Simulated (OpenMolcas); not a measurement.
# Pt⁶⁺ among point charges: CASSCF and CASPT2 levels and susceptibility

Aim: the splitting of the states of Pt⁶⁺ in the field of 5 point charges, its lowest levels with spin-orbit coupling and its magnetic susceptibility.

The numbers are computed with OpenMolcas 26.06 (state-averaged CASSCF and CASPT2, spin-orbit coupling by RASSI with atomic mean-field integrals), except any that are marked as measured or tabulated.

### 1 The system

- Species: Pt⁶⁺ (platinum, Z = 78, 72 electrons)
- Basis: ANO-RCC-VDZP [7s6p4d2f], 59 functions
- Scalar Hamiltonian: DKH2, point nucleus
- Inactive shells: 1s 2s 2p 3s 3p 3d 4s 4p 4d 4f 5s 5p
- Active space: 4 electrons in 5 orbitals (5d)
- Some configurations of this space: 5d⁴
- Orbitals: optimised for each spin and parity, averaged over all roots

The outer shells:

5d4
```
5d [↑ ][↑ ][↑ ][↑ ][  ]
```

The ion sits among 5 point charges of -2 e arranged as a square pyramid (C4v), 2.12 Å from the ion, with the axial distance 2.226 Å.

The work runs as a chain of OpenMolcas steps in one folder; each step below is one input file. Labels, J, g values, rates, χT and fits are worked out afterwards by a script from the matrices that RASSI stores.

### 2 One- and two-electron integrals

Contents of a.inp:

```
&GATEWAY
Coord
1

Pt 0.0 0.0 0.0
Basis=ANO-RCC-VDZP
Group=NoSym
NoMove
AngMom=0.0 0.0 0.0
AMFI
XField
5 Angstrom 0
2.120000 0.000000 0.000000 -2.000000
0.000000 2.120000 0.000000 -2.000000
-2.120000 0.000000 0.000000 -2.000000
0.000000 -2.120000 0.000000 -2.000000
0.000000 0.000000 2.226000 -2.000000
&SEWARD
```

Command:

```console
$ OMP_NUM_THREADS=1 MOLCAS_MEM=1689 MOLCAS_PROJECT=a pymolcas a.inp > a.log
```

The program printed:

```text
Basis set label: PT.ANO-RCC...7S6P4D2F.

      Electronic valence basis set:
      ------------------
      Associated Effective Charge  78.000000 au
      Associated Actual Charge     78.000000 au
      Nuclear Model: Point charge

      Shell  nPrim  nBasis  Cartesian Spherical Contaminant
         s      24       7        X
         p      21       6        X
         d      15       4                 X
         f      11       2                 X
                  Relativistic Douglas-Kroll-Hess integrals:
                    - DKH order of Hamiltonian: 2
                    - DKH order of Properties : 0
                  Atomic mean-field integrals
```

### 3 CASSCF: quintets, 5 roots

Contents of a.inp:

```
&RASSCF
FileOrb=start.orb
Symmetry=1
Spin=5
nActEl=4 0 0
Inactive=34
Ras2=5
CIRoot=5 5 1
SDav=5
CIMx=300
Iter=120 100
PrWF=0.3
OrbListing=Nothing
MaxOrb=0
>>> COPY $Project.JobIph JOB001
```

Command:

```console
$ OMP_NUM_THREADS=1 MOLCAS_MEM=1689 MOLCAS_PROJECT=a pymolcas a.inp > a.log
```

start.orb holds the contracted functions of the basis, ordered by shell, or the orbitals of the step before.

The program printed, shortened:

```text
[...]
      Number of active orbitals                  5
[...]
      Spin quantum number                      2.0
[...]
      Active orbitals                            5
[...]
      Number of CSFs                             5
      Number of root(s) required                 5
[...]
      Convergence after  7 iterations
[...]
      Natural orbitals and occupation numbers for root  1
      sym 1:   1.000000   1.000000   1.000000   1.000000  -0.000000
      Natural orbitals and occupation numbers for root  2
      sym 1:   0.000000   1.000000   1.000000   1.000000   1.000000
      Natural orbitals and occupation numbers for root  3
      sym 1:   1.000000   1.000000  -0.000000   1.000000   1.000000
::    RASSCF root number  1 Total energy: -18402.39140915
::    RASSCF root number  2 Total energy: -18402.37082401
::    RASSCF root number  3 Total energy: -18402.34326490
::    RASSCF root number  4 Total energy: -18402.34323128
::    RASSCF root number  5 Total energy: -18402.34323128
```

### 4 Reference wave functions, triplets, 45 roots

Contents of a.inp:

```
&RASSCF
FileOrb=start.orb
Symmetry=1
Spin=3
nActEl=4 0 0
Inactive=34
Ras2=5
CIRoot=45 45 1
SDav=45
CIMx=300
Iter=120 100
PrWF=0.3
OrbListing=Nothing
MaxOrb=0
>>> COPY $Project.JobIph JOB002
```

Command:

```console
$ OMP_NUM_THREADS=1 MOLCAS_MEM=1689 MOLCAS_PROJECT=a pymolcas a.inp > a.log
```

The program printed, shortened:

```text
[...]
      Number of active orbitals                  5
[...]
      Spin quantum number                      1.0
[...]
      Active orbitals                            5
[...]
      Number of CSFs                            45
      Number of root(s) required                45
[...]
      Convergence after  7 iterations
[...]
      Natural orbitals and occupation numbers for root  1
      sym 1:   0.971330   1.489392   0.496712   0.998127   0.044439
      Natural orbitals and occupation numbers for root  2
      sym 1:   0.998127   1.489392   0.971330   0.496712   0.044439
      Natural orbitals and occupation numbers for root  3
      sym 1:   0.985549   0.985549   0.974072   1.014428   0.040402
::    RASSCF root number  1 Total energy: -18402.28982770
::    RASSCF root number  2 Total energy: -18402.28982770
::    RASSCF root number  3 Total energy: -18402.28856217
[...]
::    RASSCF root number 27 Total energy: -18402.23458939
::    RASSCF root number 28 Total energy: -18402.22560623
::    RASSCF root number 29 Total energy: -18402.22166172
::    RASSCF root number 30 Total energy: -18402.22166172
```

### 5 CASSCF: singlets, 50 roots

Contents of a.inp:

```
&RASSCF
FileOrb=start.orb
Symmetry=1
Spin=1
nActEl=4 0 0
Inactive=34
Ras2=5
CIRoot=50 50 1
SDav=50
CIMx=300
Iter=120 100
PrWF=0.3
OrbListing=Nothing
MaxOrb=0
>>> COPY $Project.JobIph JOB003
```

The program printed, shortened:

```text
[...]
      Number of active orbitals                  5
[...]
      Spin quantum number                      0.0
[...]
      Active orbitals                            5
[...]
      Number of CSFs                            50
      Number of root(s) required                50
[...]
      Convergence after  7 iterations
[...]
      Natural orbitals and occupation numbers for root  1
      sym 1:   1.425054   1.425054   0.132113   0.454590   0.563188
      Natural orbitals and occupation numbers for root  2
      sym 1:   1.413509   1.042910   0.050892   0.944275   0.548413
      Natural orbitals and occupation numbers for root  3
      sym 1:   1.042910   1.413509   0.050892   0.548413   0.944275
::    RASSCF root number  1 Total energy: -18402.24765879
::    RASSCF root number  2 Total energy: -18402.24579904
::    RASSCF root number  3 Total energy: -18402.24579904
[...]
::    RASSCF root number 27 Total energy: -18402.17284238
::    RASSCF root number 28 Total energy: -18402.17144414
::    RASSCF root number 29 Total energy: -18402.17020566
::    RASSCF root number 30 Total energy: -18402.16147843
```

### 6 RASSI: spin-orbit coupling between the states

Contents of a.inp:

```
&RASSI
NrOfJobIphs=3 5 45 50
1 2 3 4 5
1 2 3 4 5 6 7 8 9 10 11 12 13 14 15 16 17 18 19 20 21 22 23 24 25 26 27
28 29 30 31 32 33 34 35 36 37 38 39 40 41 42 43 44 45
1 2 3 4 5 6 7 8 9 10 11 12 13 14 15 16 17 18 19 20 21 22 23 24 25 26 27
28 29 30 31 32 33 34 35 36 37 38 39 40 41 42 43 44 45 46 47 48 49 50
IphNames
JOB001
JOB002
JOB003
EJob
SpinOrbit
DIPRint=1.0
SOCoupling=1000.0
Subsets=2
Property=9
'ANGMOM' 1 'ANGMOM' 2 'ANGMOM' 3 'MLTPL  1' 1 'MLTPL  1' 2 'MLTPL  1' 3
'AMFI' 1 'AMFI' 2 'AMFI' 3
SOProperty=3
'ANGMOM' 1 'ANGMOM' 2 'ANGMOM' 3
```

The program printed:

```text
SPIN-FREE ENERGIES:
  (Shifted by EMIN (a.u.) =     -18402.3914091454)

 SF State       Relative EMIN(au)   Rel lowest level(eV)    D:o, cm**(-1)      L_eff

     1             0.0000000000        0.0000000000              0.0000         2.0
     2             0.0205851346        0.5601500486           4517.9148         2.0
     3             0.0481442482        1.3100717336          10566.4411         2.0
     4             0.0481778681        1.3109865781          10573.8198         2.0
     5             0.0481778681        1.3109865781          10573.8198         2.0
     6             0.1015814484        2.7641720271          22294.5509         4.5
     7             0.1015814484        2.7641720271          22294.5509         4.5
     8             0.1028469745        2.7986087466          22572.3018         4.7
     9             0.1044962893        2.8434888900          22934.2846         4.6
    10             0.1118646394        3.0439919103          24551.4505         4.6
    11             0.1170216939        3.1843225129          25683.2931         4.3
    12             0.1170216939        3.1843225129          25683.2931         4.3
    13             0.1227224976        3.3394492822          26934.4749         4.8
    14             0.1230945041        3.3495720952          27016.1209         4.6
    15             0.1239827031        3.3737412229          27211.0581         3.0
    16             0.1251921525        3.4066520170          27476.5015         2.9
    17             0.1251921525        3.4066520170          27476.5015         2.9
    18             0.1293166876        3.5188863354          28381.7323         2.3
    19             0.1311747992        3.5694481258          28789.5407         4.1
    20             0.1311747992        3.5694481258          28789.5407         4.1
    21             0.1331596183        3.6234578069          29225.1581         3.1
    22             0.1402195008        3.8155669945          30774.6232         3.7
    23             0.1402195008        3.8155669945          30774.6232         3.7
    24             0.1417378917        3.8568845158          31107.8715         3.9
    51             0.1437503529        3.9116463770          31549.5557         5.8
    26             0.1445866800        3.9344039959          31733.1083         4.1
    25             0.1445866800        3.9344039959          31733.1083         4.1
    52             0.1456101042        3.9622527868          31957.7239         5.8
    53             0.1456101042        3.9622527868          31957.7239         5.8
    27             0.1475421107        4.0148253610          32381.7503         3.6
    54             0.1481168705        4.0304653740          32507.8956         5.8
    28             0.1508025217        4.1035456650          33097.3279         4.0
    29             0.1544232742        4.2020713601          33891.9912         3.8
    30             0.1563044143        4.2532597898          34304.8537         3.7
    31             0.1563044143        4.2532597898          34304.8537         3.7
    32             0.1568197528        4.2672828657          34417.9574         4.3
    55             0.1608772739        4.3776936388          35308.4804         4.0
    56             0.1626933462        4.4271114839          35707.0622         4.9
    57             0.1626933462        4.4271114839          35707.0622         4.9
    58             0.1636693205        4.4536690967          35921.2638         4.7
Eigenvalues of complex Hamiltonian:
   -----------------------------------
  (Shifted by EMIN (a.u.) =     -18402.3914091454)

 SO State       Relative EMIN(au)   Rel lowest level(eV)    D:o, cm**(-1)     J-value

     1            -0.0759910339        0.0000000000              0.0000         0.4
     2            -0.0539502888        0.5997592269           4837.3844         1.2
     3            -0.0395126957        0.9926261502           8006.0698         1.3
     4            -0.0395126957        0.9926261502           8006.0698         1.3
     5            -0.0249681725        1.3884027892          11198.2237         1.9
     6            -0.0126257872        1.7242562020          13907.0642         1.9
     7            -0.0096222709        1.8059860438          14566.2598         1.7
     8            -0.0096222709        1.8059860438          14566.2598         1.7
     9            -0.0087579247        1.8295061018          14755.9618         1.8
    10            -0.0010803950        2.0384223300          16440.9849         2.0
    11            -0.0010803950        2.0384223300          16440.9849         2.0
    12             0.0094826420        2.3258572098          18759.3035         1.6
    13             0.0097919738        2.3342745549          18827.1940         1.6
    14             0.0144576881        2.4612351105          19851.1999         2.2
    15             0.0161290872        2.5067161960          20218.0296         2.2
    16             0.0192176946        2.5907614847          20895.9006         2.8
    17             0.0192176946        2.5907614847          20895.9006         2.8
    18             0.0200488071        2.6133772079          21078.3087         2.9
    19             0.0270756579        2.8045875590          22620.5242         3.9
    20             0.0282213421        2.8357632145          22871.9728         3.7
    21             0.0282213421        2.8357632145          22871.9728         3.7
    22             0.0283780524        2.8400275203          22906.3667         3.3
    23             0.0317817112        2.9326457935          23653.3835         3.2
    24             0.0329528223        2.9645133509          23910.4127         2.5
    25             0.0329528223        2.9645133509          23910.4127         2.5
    26             0.0525877165        3.4988060392          28219.7738         1.7
    27             0.0568955449        3.6160280217          29165.2329         2.6
    28             0.0568955449        3.6160280217          29165.2329         2.6
    29             0.0594269698        3.6849116031          29720.8164         3.3
    30             0.0612563180        3.7346907027          30122.3120         3.4
    31             0.0631752248        3.7869068173          30543.4633         3.7
    32             0.0631752248        3.7869068172          30543.4633         3.7
    33             0.0659085868        3.8612853873          31143.3669         3.2
    34             0.0730629151        4.0559645778          32713.5605         2.6
    35             0.0751827777        4.1136489787          33178.8166         2.4
    36             0.0792358699        4.2239392363          34068.3675         2.3
    37             0.0816092640        4.2885225783          34589.2673         2.9
    38             0.0816092640        4.2885225782          34589.2673         2.9
    39             0.0831231949        4.3297187381          34921.5367         3.6
    40             0.0860023705        4.4080650950          35553.4427         4.4
    41             0.0860023705        4.4080650951          35553.4427         4.4
Weights of the five most important spin-orbit-free states for each spin-orbit state.

 SO State  Total energy (au)           Spin-free states, spin, and weights
 -------------------------------------------------------------------------------------------------------
    1        -0.075991       1 2.0  0.2821    2 2.0  0.1668   18 1.0  0.0674   16 1.0  0.0633   17 1.0  0.0633
    2        -0.053950       1 2.0  0.5144    2 2.0  0.2765   16 1.0  0.0404   17 1.0  0.0404    5 2.0  0.0250
    3        -0.039513       1 2.0  0.4748    2 2.0  0.1673    5 2.0  0.1164    3 2.0  0.0572   16 1.0  0.0293
    4        -0.039513       1 2.0  0.4748    2 2.0  0.1673    4 2.0  0.1164    3 2.0  0.0572   17 1.0  0.0293
    5        -0.024968       1 2.0  0.7942    4 2.0  0.0317    5 2.0  0.0317   21 1.0  0.0267   16 1.0  0.0243
    6        -0.012626       1 2.0  0.2736    3 2.0  0.2440    5 2.0  0.1153    4 2.0  0.1153    2 2.0  0.0871
    7        -0.009622       3 2.0  0.2496    1 2.0  0.2195    5 2.0  0.1841    4 2.0  0.1793   18 1.0  0.0573
    8        -0.009622       3 2.0  0.2496    1 2.0  0.2195    4 2.0  0.1841    5 2.0  0.1793   18 1.0  0.0573
    9        -0.008758       2 2.0  0.7029    5 2.0  0.0533    4 2.0  0.0533   15 1.0  0.0442    3 2.0  0.0320
   10        -0.001080       2 2.0  0.5536    1 2.0  0.1088   15 1.0  0.0536    4 2.0  0.0512   23 1.0  0.0430
   11        -0.001080       2 2.0  0.5536    1 2.0  0.1088   15 1.0  0.0536    5 2.0  0.0512   22 1.0  0.0430
   12         0.009483       2 2.0  0.4081    1 2.0  0.2647   22 1.0  0.0624   23 1.0  0.0624    5 2.0  0.0218
```

These steps took 38 s in all on 1 thread of Arm Neoverse V1, shared host.

Spin-free states:

```csv
state,degeneracy,E (cm-1),free-ion L (%)
quintet,1,0,D (100)
quintet,1,4518,D (100)
quintet,1,10566,D (100)
quintet,2,10574,D (100)
triplet,2,22295,H (69)
triplet,1,22572,H (76)
triplet,1,22934,H (72)
triplet,1,24551,H (61)
triplet,2,25683,H (57)
triplet,1,26934,H (85)
triplet,1,27016,H (65)
triplet,1,27211,F (64)
triplet,2,27477,P (41)
triplet,1,28382,P (77)
triplet,2,28790,H (43)
triplet,1,29225,F (83)
triplet,2,30775,F (43)
triplet,1,31108,G (71)
singlet,1,31550,I (90)
triplet,2,31733,H (38)
singlet,2,31958,I (88)
triplet,1,32382,F (49)
singlet,1,32508,I (89)
triplet,1,33097,G (55)
```

With spin-orbit coupling:

| E (cm-1) | Degeneracy | 2S+1 | g |
| --- | --- | --- | --- |
| 0.0 | 1 | 5 |  |
| 4837 | 1 | 5 |  |
| 8006 | 2 | 5 | 0.00 0.00 0.57 |
| 11198 | 1 | 5 |  |
| 13907 | 1 | 5 |  |
| 14566 | 2 | 5 | 0.00 0.00 2.30 |
| 14756 | 1 | 5 |  |
| 16441 | 2 | 5 | 0.00 0.00 5.86 |
| 18759 | 1 | 5 |  |
| 18827 | 1 | 5 |  |
| 19851 | 1 | 5 |  |
| 20218 | 1 | 5 |  |
| 20896 | 2 | 5 | 0.00 0.00 3.20 |
| 21078 | 1 | 5 |  |
| 22621 | 1 | 3 |  |
| 22872 | 2 | 3 | 0.00 0.00 1.95 |
| 22906 | 1 | 5 |  |
| 23653 | 1 | 5 |  |
| 23910 | 2 | 5 | 0.00 0.00 7.44 |
| 28220 | 1 | 3 |  |
| 29165 | 2 | 3 | 0.00 0.00 5.42 |
| 29721 | 1 | 3 |  |
| 30122 | 1 | 3 |  |
| 30543 | 2 | 3 | 0.00 0.00 1.14 |

The table of states holds 24 of 76 computed; the rest, higher up, is left out. Principal g values are given for doublets only; a zero marks a field direction without first-order Zeeman splitting.

Powder χT (cm³ K/mol): 0.00 at 2 K, 0.00 at 5 K, 0.00 at 10 K, 0.00 at 20 K, 0.01 at 50 K, 0.02 at 100 K, 0.02 at 150 K, 0.03 at 200 K, 0.04 at 250 K, 0.05 at 300 K.

Orbitals of the lowest block (energies include the constant potential of the surroundings):

```csv
shell,space,energy (hartree),mean occupation,⟨r²⟩ (bohr²)
1s,inactive,-2890.9660,2.000,0.000375
2s,inactive,-514.3763,2.000,0.00612
2p,inactive,-448.1424,6.000,0.00512
3s,inactive,-123.8603,2.000,0.0398
3p,inactive,-104.1124,6.000,0.0407
3d,inactive,-81.6058,10.000,0.0340
4s,inactive,-28.4949,2.000,0.195
4p,inactive,-21.8662,6.000,0.220
4d,inactive,-13.4335,10.000,0.253
4f,inactive,-4.0734,14.000,0.314
5s,inactive,-5.0305,2.000,1.03
5p,inactive,-3.1046,6.000,1.28
5d,RAS2,,4.000,2.04
```

[end of part 1 of 2]
